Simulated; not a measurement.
# CaZn2Sb2: a trial structure relaxed, part 2 of 2

Where does CaZn2Sb2 go from the start given, ThCr2Si2 type (I4/mmm, No. 139)?

DFT PBE, scalar-relativistic, plane waves, PAW. Earlier steps stand in the parts before.

### 3 The relaxation

Contents of input.yaml:

```yaml
crystal:
  lattice:
    - [-2.2917302362, 2.2917302362, 6.0129555701]
    - [2.2917302362, -2.2917302362, 6.0129555701]
    - [2.2917302362, 2.2917302362, -6.0129555701]
  atoms:
    - { symbol: Ca, position: [0.0, 0.0, 0.0] }
    - { symbol: Zn, position: [0.25, 0.75, 0.5] }
    - { symbol: Zn, position: [0.75, 0.25, 0.5] }
    - { symbol: Sb, position: [0.626, 0.626, 0.0] }
    - { symbol: Sb, position: [0.374, 0.374, 0.0] }
basis:
  ecutwfc: 420
kpoints:
  mp_grid: { grid: [12, 12, 12] }
hamiltonian:
  xc: pbe
scf:
  occupations: { method: gaussian, width: 0.1 }
output:
  forces: true
  stress: true
  eigenvalues: true
relax:
  adjacent_minimum: "off"
  f_tol: 0.01
  max_steps: 80
  cell: { stress_tol: 0.05 }
```

Run with:

```sh
> dft run input.yaml --threads 1 --pin off --max-ram 2560MiB --backend cpu --events-out ev --progress --plain --runs-dir out
```

The log of the run:

```text
Warning: RAYON_NUM_THREADS=1 ignored (pool sized by the plan → 1); use --threads N
basis.fft_grid_basis auto: the FFT boxes are laid along the combinations [[1, 0, 1], [0, 1, 1], [0, 0, 1]] of the cell's own vectors, 4.583, 4.583 and 6.831 Å long. The dense box has 32×32×48 points. Along the cell's own vectors, as sized, it would have 48×48×48, 2.25 times as many. Of the 16 symmetry operations that the crystal satisfies within crystal.symmetry.tolerance (time reversal apart; of a slab, those that keep its plane) the dense box along the cell's own vectors carries 16, and the one as laid loses 12 of those. basis.fft_grid_basis: typed keeps the cell's own vectors: state it where this run's energies or levels are differenced outside the engine with another run's, or held beside a run that keeps those vectors.
Engine: dft, aarch64-unknown-linux-gnu
Pseudopotentials: kind: paw
Pseudopotential: Ca, paw, valence charge 10, recommended cutoff 420 eV (normal), Ca.paw
Pseudopotential: Zn, paw, valence charge 12, recommended cutoff 420 eV (normal), Zn.paw
Pseudopotential: Sb, paw, valence charge 15, recommended cutoff 420 eV (normal), Sb.paw
Functional definition: PBE
  parameter kappa = 0.804
  parameter beta = 0.06672455060314922
  exchange = pbe_x(kappa = kappa, mu = beta*pi^2/3)
  correlation = pbe_c(beta = beta)
Crystal: 5 atoms, lattice volume = 126.321 Å³
Basis set: ecut = 420 eV, 2493 PW (Γ), FFT grids on a1+a3, a2+a3, a3, exchange–correlation on 64×64×96 points (8 copies of the dense FFT grid, shifted against one another)
Bands: 39, of which v1, the nominal top of the filled ones, is band 32 counted from 1 (31 counted from 0)
Symmetry: 16 space group operations
Space group: I4/mmm (ITA 139), of the structure as read, at distance tolerance 5.0e-5 Å
k-points: 163 of 1728
Non-local potential: Ca, projectors of the file, l = 0: 3, l = 1: 2, l = 2: 2
Non-local potential: Zn, projectors of the file, l = 0: 2, l = 1: 2, l = 2: 3, l = 3: 1
Non-local potential: Sb, projectors of the file, l = 0: 2, l = 1: 2, l = 2: 2, l = 3: 2
PAW form: soft (Blöchl's): semilocal exchange-correlation on the pseudo side does not see the compensation charge
PAW one-centre angular grid: Ca, 110 points (default); XC on 64 Gauss nodes
PAW one-centre angular grid: Zn, 590 points (default); XC on 64 Gauss nodes
PAW one-centre angular grid: Sb, 590 points (default); XC on 64 Gauss nodes
Initial density: superposition of atomic densities (neutral atoms: chi_scale 0, normalization atom), corrected by the library's trained network
Initial wavefunctions: pseudopotential atomic-orbital guess
Functional: x = pbe(κ = 0.804, μ = 0.2195149727645171), c = pbe(β = 0.06672455060314922)
SCF iter   1: F=—  HF=-21425.023412 eV  |F-HF|=—  |Δ(HF+E_count)|=         —  Δρ=1.82e-3  dr2=7.27e-3  ethr=1.77e-3  ⟨swp⟩=9.4  Hψ=31611  notcnv=0
preconditioner: auto → Kerker (q_TF=auto, 2.436 Å⁻¹)  [metal: Δε(μ)=0.001 eV  Ē_g=8.302 eV  σ=0.100 eV  W_gap=0.01  n_scr=32 (ndim 8)  ℏωp=19.8 eV  f_vac=0.000  D(μ)=1.59/eV (n_scr^D=10)]
SCF iter   2: F=—  HF=-21425.023569 eV  |F-HF|=—  |Δ(HF+E_count)|=   1.57e-4  Δρ=1.16e-3  dr2=3.29e-3  ethr=1.14e-5  ⟨swp⟩=2.1  Hψ=10460  notcnv=0
SCF iter   3: F=—  HF=-21425.023128 eV  |F-HF|=—  |Δ(HF+E_count)|=   4.41e-4  Δρ=5.05e-4  dr2=3.73e-4  ethr=5.15e-6  ⟨swp⟩=2.1  Hψ=9182  notcnv=0  defer=4
SCF iter   4: F=—  HF=-21425.023028 eV  |F-HF|=—  |Δ(HF+E_count)|=   9.96e-5  Δρ=3.44e-4  dr2=1.29e-4  ethr=5.83e-7  ⟨swp⟩=2.0  Hψ=9009  notcnv=0  defer=5
SCF iter   5: F=—  HF=-21425.023002 eV  |F-HF|=—  |Δ(HF+E_count)|=   2.70e-5  Δρ=1.25e-4  dr2=2.81e-5  ethr=2.02e-7  ⟨swp⟩=2.0  Hψ=8278  notcnv=0  defer=5
SCF iter   6: F=—  HF=-21425.023024 eV  |F-HF|=—  |Δ(HF+E_count)|=   2.26e-5  Δρ=3.84e-5  dr2=3.76e-6  ethr=4.38e-8  ⟨swp⟩=3.0  Hψ=11289  notcnv=0  defer=4
SCF iter   7: F=—  HF=-21425.023025 eV  |F-HF|=—  |Δ(HF+E_count)|=   4.40e-7  Δρ=1.21e-5  dr2=5.63e-7  ethr=5.88e-9  ⟨swp⟩=2.2  Hψ=7572  notcnv=0  defer=4
SCF iter   8: F=-21425.023024 eV  HF=-21425.023025 eV  |F-HF|=3.02e-8  |Δ(HF+E_count)|=   6.72e-9  Δρ=4.42e-6  dr2=7.03e-8  ethr=1.56e-10  ⟨swp⟩=7.9  Hψ=28563  notcnv=0
SCF 1 converged in 8 iterations: F = -21425.023024 eV  dr2 = 7.03e-8
relax step   1: F+E_penalty+E_count = -21425.02302447 eV  Δ(F+E_penalty+E_count) = +0.000e0 eV  max|allowed force component| = 1.304e-1 eV/Å  Δτ_max = 0.0000 Å  P = +1.464 GPa  Ω = 126.321 Å³  (8 SCF iters, dr2 threshold 1.00e-7 eV, accepted)
Crystal: 5 atoms, lattice volume = 130.269 Å³
Basis set: ecut = 420 eV, 2517 PW (Γ), FFT grids on a1+a3, a2+a3, a3, exchange–correlation on 64×64×96 points (8 copies of the dense FFT grid, shifted against one another)
Initial density: handed on by an earlier stage of this run
Initial wavefunctions: those handed on with the density
iter 1 solved again at ethr=6.57e-5 eV; its pass at ethr=3.10e-3 eV (dr2=4.20e-2 eV) is discarded
SCF iter   1: F=—  HF=-21425.174756 eV  |F-HF|=—  |Δ(HF+E_count)|=         —  Δρ=3.75e-3  dr2=4.32e-2  ethr=6.57e-5  ⟨swp⟩=1.2  Hψ=36534  notcnv=0
preconditioner: auto → Kerker (q_TF=auto, 2.424 Å⁻¹)  [metal: Δε(μ)=0.010 eV  Ē_g=8.310 eV  σ=0.100 eV  W_gap=0.06  n_scr=32 (ndim 8)  ℏωp=19.5 eV  f_vac=0.000  D(μ)=1.29/eV (n_scr^D=2)]
SCF iter   2: F=—  HF=-21425.166999 eV  |F-HF|=—  |Δ(HF+E_count)|=   7.76e-3  Δρ=2.34e-3  dr2=1.86e-2  ethr=6.57e-5  ⟨swp⟩=1.1  Hψ=6377  notcnv=0
SCF iter   3: F=—  HF=-21425.161927 eV  |F-HF|=—  |Δ(HF+E_count)|=   5.07e-3  Δρ=5.83e-4  dr2=6.62e-4  ethr=2.91e-5  ⟨swp⟩=2.0  Hψ=9020  notcnv=0
SCF iter   4: F=—  HF=-21425.162024 eV  |F-HF|=—  |Δ(HF+E_count)|=   9.65e-5  Δρ=6.58e-4  dr2=3.77e-4  ethr=1.03e-6  ⟨swp⟩=2.0  Hψ=9269  notcnv=0
SCF iter   5: F=—  HF=-21425.161884 eV  |F-HF|=—  |Δ(HF+E_count)|=   1.40e-4  Δρ=1.65e-4  dr2=7.23e-5  ethr=5.89e-7  ⟨swp⟩=2.0  Hψ=8677  notcnv=0
SCF iter   6: F=—  HF=-21425.161893 eV  |F-HF|=—  |Δ(HF+E_count)|=   9.06e-6  Δρ=4.84e-5  dr2=7.00e-6  ethr=1.13e-7  ⟨swp⟩=2.2  Hψ=9820  notcnv=0
SCF iter   7: F=—  HF=-21425.161895 eV  |F-HF|=—  |Δ(HF+E_count)|=   1.66e-6  Δρ=1.70e-5  dr2=9.95e-7  ethr=1.09e-8  ⟨swp⟩=2.7  Hψ=9850  notcnv=0
SCF iter   8: F=-21425.161895 eV  HF=-21425.161895 eV  |F-HF|=4.35e-8  |Δ(HF+E_count)|=   4.21e-8  Δρ=4.86e-6  dr2=9.46e-8  ethr=7.81e-10  ⟨swp⟩=6.8  Hψ=27636  notcnv=0
SCF 2 converged in 8 iterations: F = -21425.161895 eV  dr2 = 9.46e-8
relax step   2: F+E_penalty+E_count = -21425.16189456 eV  Δ(F+E_penalty+E_count) = -1.389e-1 eV  max|allowed force component| = 3.898e-1 eV/Å  Δτ_max = 0.0441 Å  P = +0.227 GPa  Ω = 130.269 Å³  energy of the carried Pulay correction = -1.078e-3 eV  (8 SCF iters, dr2 threshold 5.00e-7 eV, accepted)
Crystal: 5 atoms, lattice volume = 131.747 Å³
Basis set: ecut = 420 eV, 2583 PW (Γ), FFT grids on a1+a3, a2+a3, a3, exchange–correlation on 64×64×96 points (8 copies of the dense FFT grid, shifted against one another)
iter 1 solved again at ethr=1.43e-5 eV; its pass at ethr=3.10e-3 eV (dr2=9.18e-3 eV) is discarded
SCF iter   1: F=—  HF=-21425.331254 eV  |F-HF|=—  |Δ(HF+E_count)|=         —  Δρ=2.96e-3  dr2=9.05e-3  ethr=1.43e-5  ⟨swp⟩=1.8  Hψ=38085  notcnv=0
preconditioner: auto → Kerker (q_TF=auto, 2.419 Å⁻¹)  [metal: Δε(μ)=0.004 eV  Ē_g=8.210 eV  σ=0.100 eV  W_gap=0.02  n_scr=32 (ndim 8)  ℏωp=19.4 eV  f_vac=0.003  D(μ)=1.16/eV (n_scr^D=2)]
SCF iter   2: F=—  HF=-21425.330805 eV  |F-HF|=—  |Δ(HF+E_count)|=   4.48e-4  Δρ=1.65e-3  dr2=4.10e-3  ethr=1.41e-5  ⟨swp⟩=1.0  Hψ=6357  notcnv=0
SCF iter   3: F=—  HF=-21425.331017 eV  |F-HF|=—  |Δ(HF+E_count)|=   2.12e-4  Δρ=9.80e-4  dr2=8.20e-4  ethr=6.41e-6  ⟨swp⟩=2.0  Hψ=9192  notcnv=0
SCF iter   4: F=—  HF=-21425.330445 eV  |F-HF|=—  |Δ(HF+E_count)|=   5.72e-4  Δρ=2.95e-4  dr2=1.96e-4  ethr=1.28e-6  ⟨swp⟩=2.9  Hψ=12293  notcnv=0
SCF iter   5: F=—  HF=-21425.330472 eV  |F-HF|=—  |Δ(HF+E_count)|=   2.66e-5  Δρ=8.84e-5  dr2=1.38e-5  ethr=3.06e-7  ⟨swp⟩=2.8  Hψ=10729  notcnv=0
SCF iter   6: F=—  HF=-21425.330469 eV  |F-HF|=—  |Δ(HF+E_count)|=   2.89e-6  Δρ=4.69e-5  dr2=4.14e-6  ethr=2.15e-8  ⟨swp⟩=2.2  Hψ=11882  notcnv=0
SCF iter   7: F=-21425.330471 eV  HF=-21425.330471 eV  |F-HF|=1.54e-7  |Δ(HF+E_count)|=   1.73e-6  Δρ=1.39e-5  dr2=4.28e-7  ethr=7.81e-10  ⟨swp⟩=6.0  Hψ=33143  notcnv=0
SCF 3 converged in 7 iterations: F = -21425.330471 eV  dr2 = 4.28e-7
relax step   3: F+E_penalty+E_count = -21425.33047071 eV  Δ(F+E_penalty+E_count) = -1.686e-1 eV  max|allowed force component| = 2.984e-3 eV/Å  Δτ_max = 0.0605 Å  P = -1.021 GPa  Ω = 131.747 Å³  energy of the carried Pulay correction = -1.474e-3 eV  (7 SCF iters, dr2 threshold 5.00e-7 eV, accepted)
[... from here on, the SCF cycles and remarks between the steps are left out ...]
relax step   4: F+E_penalty+E_count = -21425.49002408 eV  Δ(F+E_penalty+E_count) = -1.596e-1 eV  max|allowed force component| = 1.012e-1 eV/Å  Δτ_max = 0.0266 Å  P = -0.670 GPa  Ω = 128.399 Å³  energy of the carried Pulay correction = -5.717e-4 eV  (8 SCF iters, dr2 threshold 5.00e-7 eV, accepted)
relax step   5: F+E_penalty+E_count = -21425.50912010 eV  Δ(F+E_penalty+E_count) = -1.910e-2 eV  max|allowed force component| = 8.544e-2 eV/Å  Δτ_max = 0.0021 Å  P = +0.466 GPa  Ω = 123.575 Å³  energy of the carried Pulay correction = +7.700e-4 eV  (8 SCF iters, dr2 threshold 5.00e-7 eV, accepted)
relax step   6: F+E_penalty+E_count = -21425.52823540 eV  Δ(F+E_penalty+E_count) = -1.912e-2 eV  max|allowed force component| = 1.932e-2 eV/Å  Δτ_max = 0.0148 Å  P = +0.123 GPa  Ω = 125.694 Å³  energy of the carried Pulay correction = +1.743e-4 eV  (8 SCF iters, dr2 threshold 5.00e-7 eV, accepted)
relax step   7: F+E_penalty+E_count = -21425.52841913 eV  Δ(F+E_penalty+E_count) = -1.837e-4 eV  max|allowed force component| = 2.465e-4 eV/Å  Δτ_max = 0.0001 Å  P = -0.052 GPa  Ω = 126.007 Å³  energy of the carried Pulay correction = +8.712e-5 eV  (6 SCF iters, dr2 threshold 1.99e-7 eV, accepted)
relax step   8: F+E_penalty+E_count = -21425.52848718 eV  Δ(F+E_penalty+E_count) = -6.805e-5 eV  max|allowed force component| = 1.633e-3 eV/Å  Δτ_max = 0.0010 Å  P = +0.003 GPa  Ω = 125.857 Å³  energy of the carried Pulay correction = +1.289e-4 eV  (6 SCF iters, dr2 threshold 1.57e-8 eV, accepted)
relax step   9: F+E_penalty+E_count = -21425.55025496 eV  Δ(F+E_penalty+E_count) = -2.177e-2 eV  max|allowed force component| = 2.659e-3 eV/Å  Δτ_max = 0.0000 Å  P = +0.321 GPa  Ω = 125.857 Å³  stress off target by 9.19e-1 GPa  SCF on the basis re-selected at this cell (its energy is not comparable with the rows above)  (9 SCF iters)
relax step  10: F+E_penalty+E_count = -21425.55493373 eV  Δ(F+E_penalty+E_count) = -4.679e-3 eV  max|allowed force component| = 5.999e-3 eV/Å  Δτ_max = 0.0051 Å  P = +0.109 GPa  Ω = 126.411 Å³  energy of the carried Pulay correction = -1.650e-4 eV  (6 SCF iters, dr2 threshold 5.00e-7 eV, accepted)
relax step  11: F+E_penalty+E_count = -21425.55556241 eV  Δ(F+E_penalty+E_count) = -6.287e-4 eV  max|allowed force component| = 1.006e-2 eV/Å  Δτ_max = 0.0052 Å  P = -0.001 GPa  Ω = 126.795 Å³  energy of the carried Pulay correction = -2.789e-4 eV  (6 SCF iters, dr2 threshold 2.65e-7 eV, accepted)
relax step  12: F+E_penalty+E_count = -21425.55559966 eV  Δ(F+E_penalty+E_count) = -3.725e-5 eV  max|allowed force component| = 6.887e-4 eV/Å  Δτ_max = 0.0015 Å  P = -0.003 GPa  Ω = 126.742 Å³  energy of the carried Pulay correction = -2.632e-4 eV  (6 SCF iters, dr2 threshold 6.33e-9 eV, accepted)
iter 1 solved again at ethr=4.76e-7 eV; its pass at ethr=3.10e-3 eV (dr2=3.05e-4 eV) is discarded
SCF iter   1: F=—  HF=-21425.555507 eV  |F-HF|=—  |Δ(HF+E_count)|=         —  Δρ=1.50e-4  dr2=6.73e-7  ethr=4.76e-7  ⟨swp⟩=3.1  Hψ=46501  notcnv=0
preconditioner: auto → Kerker (q_TF=auto, 2.435 Å⁻¹)  [metal: Δε(μ)=0.008 eV  Ē_g=8.470 eV  σ=0.100 eV  W_gap=0.05  n_scr=32 (ndim 8)  ℏωp=19.8 eV  f_vac=0.006  D(μ)=1.13/eV (n_scr^D=2)]
SCF iter   2: F=—  HF=-21425.555770 eV  |F-HF|=—  |Δ(HF+E_count)|=   2.63e-4  Δρ=7.65e-5  dr2=2.38e-7  ethr=1.05e-9  ⟨swp⟩=2.1  Hψ=10499  notcnv=0
SCF iter   3: F=—  HF=-21425.555858 eV  |F-HF|=—  |Δ(HF+E_count)|=   8.87e-5  Δρ=1.08e-5  dr2=3.45e-8  ethr=3.72e-10  ⟨swp⟩=2.0  Hψ=9041  notcnv=0
SCF iter   4: F=—  HF=-21425.555859 eV  |F-HF|=—  |Δ(HF+E_count)|=   9.10e-7  Δρ=1.06e-6  dr2=1.09e-9  ethr=5.39e-11  ⟨swp⟩=2.0  Hψ=9173  notcnv=0
SCF iter   5: F=—  HF=-21425.555859 eV  |F-HF|=—  |Δ(HF+E_count)|=   4.33e-9  Δρ=4.75e-7  dr2=1.95e-10  ethr=1.70e-12  ⟨swp⟩=2.0  Hψ=8437  notcnv=0
SCF iter   6: F=—  HF=-21425.555859 eV  |F-HF|=—  |Δ(HF+E_count)|=  4.29e-10  Δρ=2.79e-7  dr2=6.06e-11  ethr=1.00e-12  ⟨swp⟩=5.5  Hψ=24961  notcnv=0
SCF iter   7: F=-21425.555859 eV  HF=-21425.555859 eV  |F-HF|=3.64e-12  |Δ(HF+E_count)|=  6.84e-10  Δρ=5.52e-8  dr2=1.19e-11  ethr=1.00e-12  ⟨swp⟩=4.0  Hψ=19934  notcnv=0
SCF 13 converged in 7 iterations: F = -21425.555859 eV  dr2 = 1.19e-11
relax step  13: F+E_penalty+E_count = -21425.55585927 eV  Δ(F+E_penalty+E_count) = -2.596e-4 eV  max|allowed force component| = 7.669e-4 eV/Å  Δτ_max = 0.0000 Å  P = -0.004 GPa  Ω = 126.742 Å³  stress off target by 4.84e-3 GPa  SCF on the basis re-selected at this cell (its energy is not comparable with the rows above)  (7 SCF iters)
basis re-selected at this cell: Δ(F+E_penalty+E_count) = -2.596e-4 eV, ΔP = -0.001 GPa vs the last step (what re-selecting the basis moved, of the pressure what is left beyond the Pulay correction that the steps carried, after the strain that the cell walked since its last selection, with what the two solves' SCF thresholds leave and, on support functions, any second-order correction that the steps lacked; it is no measure of the basis error at this ecutwfc). This SCF's stress stands 4.84e-3 GPa from its target on what of the cell is left free (relax.cell.stress_tol is 5.00e-2 GPa) and its largest allowed force component is 7.67e-4 eV/Å (relax.f_tol is 1.00e-2 eV/Å): within both
SCF converged after 7 iterations
Free energy (F): -21425.555859 eV
Harris-Foulkes:  -21425.555859 eV  (|F-HF|=3.64e-12)
Internal energy: -21425.550213 eV  (E = F + TS)
E sigma→0 (E₀):  -21425.553036 eV
Entropy (-TS):   -0.005647 eV (-1.129 meV/atom)
Fermi energy:    9.206511 eV
--- Per-component energies (eV) ---
  E_band       = -433.204105
  E_kinetic    = 953.906490
  E_local      = -7974.056593  (includes V_loc(G=0)·N_el)
  E_nonlocal   = 2014.655744
  E_hartree    = 3443.944315
  E_xc         = -688.554712
  E_vxc        = -467.747223  (∫ρ·V_xc dr)
  E_paw        = -13664.809235  (= ΣΔE_a)
  E_vpaw       = -1847.850601  (= ΣTr[D̂ρ^β])
  E_aug_tail   = -0.000727  (compensation charges beyond the density's cutoff)
  E_ewald      = -5510.635494
  E_smearing   = -0.005647  (= −TS)
  E_closure    = -0.000000  (closes the sum)
  Σ components = -21425.555859   (vs F -21425.555859, Δ=0.00e0)
--- Forces (eV/Å), atoms counted from 1 ---
  atom   1  Ca     0.00000000     0.00000000     0.00000000
  atom   2  Zn     0.00000000     0.00000000     0.00000000
  atom   3  Zn    -0.00000000     0.00000000     0.00000000
  atom   4  Sb     0.00000000    -0.00000000     0.00076690
  atom   5  Sb    -0.00000000    -0.00000000    -0.00076690
  max |Σ_I F_I| component: 4.51e-17 eV/Å
--- Stress (GPa, compression-positive) ---
       -0.003305       0.000000       0.000000
        0.000000      -0.003305       0.000000
       -0.000000      -0.000000      -0.004840
  P = ⅓ Tr σ = -0.0038 GPa (-0.038 kbar)
--- Band table (eV; the first three rows and the last of 163) ---
  k-point 0: bands = ["-33.0772", "-19.4945", "-19.4885", "-19.4885", "-19.4840", "-19.4840", "-19.4755", "-19.4516", "-19.4514", "-19.4433", "-19.4424", "-14.0833", "-14.0420", "-14.0420", "-1.9173", "-0.4132", "1.3224", "1.3592", "1.4767", "1.4767", "1.5750", "1.7628", "1.7628", "1.7997", "1.8905", "2.0663", "3.3476", "7.4062", "7.4062", "8.9199", "8.9199", "9.2849", "9.5678", "9.8202", "10.3068", "11.2313", "11.2640", "11.9045", "11.9045"]
  k-point 1: bands = ["-33.0769", "-19.4942", "-19.4887", "-19.4886", "-19.4841", "-19.4840", "-19.4752", "-19.4509", "-19.4508", "-19.4436", "-19.4426", "-14.0826", "-14.0446", "-14.0441", "-1.8275", "-0.3860", "1.3347", "1.3908", "1.4743", "1.4953", "1.5658", "1.7643", "1.7914", "1.8029", "1.8777", "2.0305", "3.4170", "6.8404", "7.1271", "8.2264", "8.3235", "9.2302", "10.2559", "10.4007", "10.8623", "11.4053", "11.5514", "11.8835", "12.2144"]
  k-point 2: bands = ["-33.0763", "-19.4936", "-19.4892", "-19.4889", "-19.4845", "-19.4840", "-19.4746", "-19.4490", "-19.4490", "-19.4442", "-19.4433", "-14.0808", "-14.0514", "-14.0499", "-1.5714", "-0.3104", "1.3512", "1.4584", "1.5050", "1.5477", "1.5552", "1.7598", "1.7713", "1.8433", "1.9006", "1.9339", "3.6033", "5.9744", "6.5712", "7.3110", "7.5133", "9.1174", "10.8668", "11.0924", "11.1071", "11.4280", "12.0146", "12.4889", "12.7886"]
  k-point 162: bands = ["-33.0772", "-19.4944", "-19.4896", "-19.4896", "-19.4829", "-19.4829", "-19.4756", "-19.4522", "-19.4509", "-19.4429", "-19.4428", "-14.0834", "-14.0420", "-14.0420", "-1.5935", "-1.0008", "1.3225", "1.3851", "1.4285", "1.4774", "1.4774", "1.7624", "1.7624", "1.7989", "1.8905", "2.0663", "5.2594", "6.0211", "7.3185", "7.3185", "9.1096", "9.1096", "9.1407", "10.2701", "10.7474", "12.0829", "12.3030", "12.5279", "12.5491"]
--- Relaxed structure (11 steps of the walk, 11 accepted, 2 SCFs on fresh bases) ---
  F+E_penalty+E_count = -21425.55585927 eV   max|allowed force component| = 7.669e-4 eV/Å   (the final SCF, on the basis selected at the relaxed cell)
  cell:  # Å, volume = 126.7423 Å³
    - [-2.097925025239847, 2.097925025239847, 7.1991570216781]
    - [2.097925025239847, -2.097925025239847, 7.1991570216781]
    - [2.097925025239847, 2.097925025239847, -7.1991570216781]
  atoms:
    - { symbol: Ca, position: [-2.271918894802373e-19, -2.2719188948023737e-19, -5.3377418594784e-35] }
    - { symbol: Zn, position: [0.24999999999999992, 0.7500000000000001, 0.5000000000000001] }
    - { symbol: Zn, position: [0.7500000000000001, 0.24999999999999992, 0.5000000000000001] }
    - { symbol: Sb, position: [0.6241284939380995, 0.6241284939380995, -6.114200592924111e-34] }
    - { symbol: Sb, position: [0.3758715060619003, 0.3758715060619003, -5.087357775386414e-34] }
```

Wall time 13 min (1 thread of Arm Neoverse V1, shared host); peak memory 0.82 GiB.

Step by step:

```csv
step,energy from step 1 (eV/cell),largest force component (eV/Å),pressure (GPa),volume (Å³)
1,0.0000,0.1304,1.46,126.32
2,-0.1389,0.3898,0.23,130.27
3,-0.3074,0.0030,-1.02,131.75
4,-0.4670,0.1012,-0.67,128.40
5,-0.4861,0.0854,0.47,123.57
6,-0.5052,0.0193,0.12,125.69
7,-0.5054,0.0002,-0.05,126.01
8,-0.5055,0.0016,0.00,125.86
9,-0.5272,0.0027,0.32,125.86
10,-0.5319,0.0060,0.11,126.41
11,-0.5325,0.0101,0.00,126.80
12,-0.5326,0.0007,0.00,126.74
13,-0.5328,0.0008,0.00,126.74
```

Step 1 is the start. Steps 9, 13 each repeat the geometry before them on a plane-wave basis chosen anew, so the energy can jump there without any move.

Lengths and angles in the start's conventional setting:

|  | before | after | change |
| --- | --- | --- | --- |
| a (Å) | 4.583 | 4.196 | -8.5 % |
| b (Å) | 4.583 | 4.196 | -8.5 % |
| c (Å) | 12.026 | 14.398 | +19.7 % |
| volume (Å³/atom) | 25.26 | 25.35 | +0.3 % |
| shortest distance (Å) | 2.734 | 2.772 | +1.4 % |
| space group (0.01 Å) | I4/mmm | I4/mmm | same |

The run keeps the 16 symmetry operations of the start, so it could not have lowered the symmetry.

### 4 Changed: chi_scale 0.3

Contents of input.yaml:

```yaml
crystal:
  lattice:
    - [-2.0979250252, 2.0979250252, 7.1991570217]
    - [2.0979250252, -2.0979250252, 7.1991570217]
    - [2.0979250252, 2.0979250252, -7.1991570217]
  atoms:
    - { symbol: Ca, position: [0.0, 0.0, 0.0] }
    - { symbol: Zn, position: [0.25, 0.75, 0.5] }
    - { symbol: Zn, position: [0.75, 0.25, 0.5] }
    - { symbol: Sb, position: [0.6241284939, 0.6241284939, 0.0] }
    - { symbol: Sb, position: [0.3758715061, 0.3758715061, 0.0] }
basis:
  ecutwfc: 420
kpoints:
  mp_grid: { grid: [12, 12, 12] }
hamiltonian:
  xc: pbe
scf:
  occupations: { method: gaussian, width: 0.1 }
  initial_density: { chi_scale: 0.3 }
output:
  forces: true
  eigenvalues: true
  stress: true
```

Run with:

```sh
> dft run input.yaml --threads 1 --pin off --max-ram 2560MiB --backend cpu --events-out ev --progress --plain --runs-dir out
```

The log of the run (excerpt; [...] marks lines left out):

```text
Warning: RAYON_NUM_THREADS=1 ignored (pool sized by the plan → 1); use --threads N
[...]
[... 5 set-up lines as earlier in the session ...]
[...]
Crystal: 5 atoms, lattice volume = 126.742 Å³
[...]
  atom   2  Zn     0.00000000     0.00000000    -0.00000000
  atom   3  Zn    -0.00000000    -0.00000000     0.00000000
  atom   4  Sb     0.00000000     0.00000000     0.00082743
  atom   5  Sb    -0.00000000     0.00000000    -0.00082743
[...]
--- Stress (GPa, compression-positive) ---
       -0.003293      -0.000000      -0.000000
       -0.000000      -0.003293       0.000000
       -0.000000       0.000000      -0.004938
  P = ⅓ Tr σ = -0.0038 GPa (-0.038 kbar)
--- Band table (eV; the first three rows and the last of 163) ---
[...]
```

It took 87 s on 1 thread of Arm Neoverse V1, shared host; peak memory 0.76 GiB.

```tsv
run	ending	energy change	pressure (GPa)	gap (eV)	force (eV/Å)	cycles	time
step 3	converged	0	0.0	0.00	0.00	-	13 min
variant	converged	0.0 meV/atom	0.0	0.00	0.00	12	87 s
```

Same state: the changed start leaves the energy within 0.5 meV/atom.

### 5 Results

This closing draws on all 2 parts. Changes of volume or cell count from the first structure of part 1.

Formation energies count from the elements, computed with the same settings in runs not shown here.

| quantity | value |
| --- | --- |
| cell (conventional) | a = 4.196 Å, b = 4.196 Å, c = 14.398 Å, α = 90.00°, β = 90.00°, γ = 90.00° |
| space group | I4/mmm (No. 139) |
| volume | 25.35 Å³/atom |
| gap on the mesh | none (metal) |
| formation energy from the elements | -0.331 eV/atom |

**Reading.** The space group stayed I4/mmm, and from the first guess the volume went from 25.26 to 25.35 Å³/atom. With -0.33 eV/atom it lies under the elements, which doesn't yet make it stable against other compounds of them. Spin-orbit coupling is left out for Sb.
